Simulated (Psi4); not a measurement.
# C3H7B (SMILES C=CBC) at PBE/6-31+G(d,p) (spherical functions, sweep point 5)

Aim: the vertical ionisation energy of C3H7B at PBE/6-31+G** (spherical functions, sweep point 5), from 2 runs. 

The calculation is run with Psi4 1.11.

5 further runs of the same task are left out: 4 that didn't finish, 1 set aside as unsound or not needed.

## (1) The system as given

C3H7B has 11 atoms, charge 0, and is taken as a singlet. As SMILES, `C=CBC`. The coordinates come from a PBE0-D4/def2-TZVP relaxation. This is one conformer, not always the lowest.

Bond lengths: C1–C2 1.337 Å, C2–B3 1.544 Å, B3–C4 1.560 Å, C1–H5 1.087 Å, C1–H6 1.087 Å, C2–H7 1.091 Å, B3–H8 1.203 Å, C4–H9 1.098 Å, C4–H10 1.090 Å, C4–H11 1.098 Å. Some angles: C1–C2–B3 121.1°, C2–B3–C4 121.9°, C1–C2–H7 117.6°, B3–C2–H7 121.2°, C2–C1–H5 123.0°, C2–C1–H6 120.6°, C2–B3–H8 116.7°, C4–B3–H8 121.5°, B3–C4–H9 109.7°, B3–C4–H10 115.5°.

## (2) A single-point energy at PBE/6-31+G(d,p) (spherical functions, sweep point 5)

Input file c3h7b.in:

```
memory 1.6 GB

molecule {
  0 1
  C     -1.811200     0.396800     0.970100
  C     -0.942800    -0.124700     0.097600
  B      0.556800     0.239600     0.148600
  C      1.587000    -0.368900    -0.853000
  H     -2.871700     0.158400     0.964800
  H     -1.475800     1.092700     1.734300
  H     -1.331100    -0.818800    -0.648500
  H      0.894500     1.017600     1.001800
  H      1.279900    -0.144300    -1.882900
  H      2.618100    -0.040700    -0.722200
  H      1.561700    -1.464800    -0.790200
  symmetry c1
}

set globals {
  reference            rks
  puream               true
  scf_type             pk
  dft_radial_points    99
  dft_spherical_points 590
}

energy('pbe/6-31+G**')
print_variables()
```

On the command line:

```console
$ psi4 -i c3h7b.in -o c3h7b.out -n 1
```

c3h7b.out, cut to the lines that bear on the results:

```text
[...]
  Running in c1 symmetry.
[...]
  Nuclear repulsion =   98.722250610762131
[...]
  Multiplicity = 1
[...]
  Nalpha       = 15
  Nbeta        = 15
[...]
    Number of basis functions: 107
[...]
   @RKS iter   1:  -142.43601637852015   -1.64261e-01   1.02666e-02 ADIIS/DIIS
[...]
   @RKS iter  10:  -143.14284935574116   -2.57429e-08   3.73484e-07 DIIS
[...]
    Orbital Energies [Eh]
    ---------------------
    Doubly Occupied:
       1A     -9.912718     2A     -9.883490     3A     -9.864963
       4A     -6.493277     5A     -0.698096     6A     -0.628513
       7A     -0.522567     8A     -0.440456     9A     -0.389163
      10A     -0.368924    11A     -0.352454    12A     -0.334031
      13A     -0.276724    14A     -0.266115    15A     -0.261870
[...]
  @RKS Final Energy:  -143.14284935574116
   => Energetics <=
    Nuclear Repulsion Energy =             98.7222506107621314
    One-Electron Energy =                -386.0961273884166189
    Two-Electron Energy =                 166.9272011176560682
    DFT Exchange-Correlation Energy =     -22.6961736957427789
    Empirical Dispersion Energy =           0.0000000000000000
    VV10 Nonlocal Energy =                  0.0000000000000000
    Total Energy =                       -143.1428493557411628
[...]
 Multipole Moments:
 ------------------------------------------------------------------------------------
     Multipole            Electronic (a.u.)      Nuclear  (a.u.)        Total (a.u.)
 ------------------------------------------------------------------------------------
 L = 1.  Multiply by 2.5417464519 to convert [e a0] to [Debye]
 Dipole X            :         -1.1298136            0.8485777           -0.2812359
 Dipole Y            :          0.4187839           -0.5481407           -0.1293568
 Dipole Z            :          0.7846901           -0.8643149           -0.0796248
 Magnitude           :                                                    0.3196357
[...]
```

Wall time 21 s (1 thread of Intel Xeon 6975P-C (Granite Rapids), shared host); peak memory 0.65 GiB.

## (3) The doublet cation, same level

Input file job.in:

```
memory 1600 mb

molecule molecule1 {
  1 2
  C     -1.811200     0.396800     0.970100
  C     -0.942800    -0.124700     0.097600
  B      0.556800     0.239600     0.148600
  C      1.587000    -0.368900    -0.853000
  H     -2.871700     0.158400     0.964800
  H     -1.475800     1.092700     1.734300
  H     -1.331100    -0.818800    -0.648500
  H      0.894500     1.017600     1.001800
  H      1.279900    -0.144300    -1.882900
  H      2.618100    -0.040700    -0.722200
  H      1.561700    -1.464800    -0.790200
  units angstrom
  symmetry c1
}

set {
  basis                6-31+G**
  reference            uks
  puream               true
  scf_type             pk
  dft_radial_points    99
  dft_spherical_points 590
  maxiter              100
}

energy("pbe")
```

On the command line:

```console
$ psi4 -n 1 job.in job.out
```

job.out, cut to the lines that bear on the results:

```text
[...]
  Running in c1 symmetry.
[...]
  Nuclear repulsion =   98.722250610762131
[...]
  Multiplicity = 2
[...]
  Nalpha       = 15
  Nbeta        = 14
[...]
    Number of basis functions: 107
[...]
   @UKS iter   1:  -142.21045889658262    6.12965e-02   9.22662e-03 ADIIS/DIIS
[...]
   @UKS iter  42:  -142.76521984665490   -7.18028e-08   1.47568e-07 DIIS
[...]
   @S^2 Observed:                7.531796694E-01
[...]
    Orbital Energies [Eh]
    ---------------------
    Alpha Occupied:
       1A    -10.169154     2A    -10.152728     3A    -10.081536
       4A     -6.747938     5A     -0.960172     6A     -0.846440
       7A     -0.763439     8A     -0.687500     9A     -0.630374
      10A     -0.602631    11A     -0.564633    12A     -0.554819
      13A     -0.522557    14A     -0.511023    15A     -0.508911
    Alpha Virtual:
      16A     -0.335536    17A     -0.225429    18A     -0.159390
      19A     -0.145997    20A     -0.141969    21A     -0.109964
      22A     -0.106300    23A     -0.097534    24A     -0.084531
      25A     -0.069848    26A     -0.067056    27A     -0.048319
[...]
  @UKS Final Energy:  -142.76521984665490
   => Energetics <=
    Nuclear Repulsion Energy =             98.7222506107621314
    One-Electron Energy =                -378.9554701082856241
    Two-Electron Energy =                 159.8603766910523518
    DFT Exchange-Correlation Energy =     -22.3923770401837956
    Empirical Dispersion Energy =           0.0000000000000000
    VV10 Nonlocal Energy =                  0.0000000000000000
    Total Energy =                       -142.7652198466549009
[...]
 Multipole Moments:
 ------------------------------------------------------------------------------------
     Multipole            Electronic (a.u.)      Nuclear  (a.u.)        Total (a.u.)
 ------------------------------------------------------------------------------------
 L = 1.  Multiply by 2.5417464519 to convert [e a0] to [Debye]
 Dipole X            :         -1.3010293            0.8485777           -0.4524516
 Dipole Y            :          0.5905410           -0.5481407            0.0424003
 Dipole Z            :          1.0016315           -0.8643149            0.1373166
 Magnitude           :                                                    0.4747273
[...]
```

Wall time 95 s (1 thread of Intel Xeon 6975P-C (Granite Rapids), shared host); peak memory 0.65 GiB.

## (4) Results

Level: PBE/6-31+G** (spherical functions, sweep point 5).

| quantity | value |
| --- | --- |
| singlet C3H7B: total energy | -143.14285 Eh |
| singlet C3H7B: dipole moment | 0.81 D |
| singlet C3H7B: HOMO energy | -7.13 eV |
| singlet C3H7B: LUMO energy | -2.55 eV |
| singlet C3H7B: HOMO–LUMO gap | 4.57 eV |
| doublet cation: total energy | -142.76522 Eh |
| doublet cation: HOMO energy (highest over α and β) | -13.44 eV |
| doublet cation: LUMO energy (lowest over α and β) | -13.37 eV |
| doublet cation: ⟨S²⟩ | 0.753 |
| vertical ionisation energy (to the doublet cation) | 10.276 eV |

Removing an electron at fixed nuclei costs 10.28 eV (237 kcal/mol). The negative HOMO energy of the first species, 7.13 eV, lies 3.15 eV below that difference.
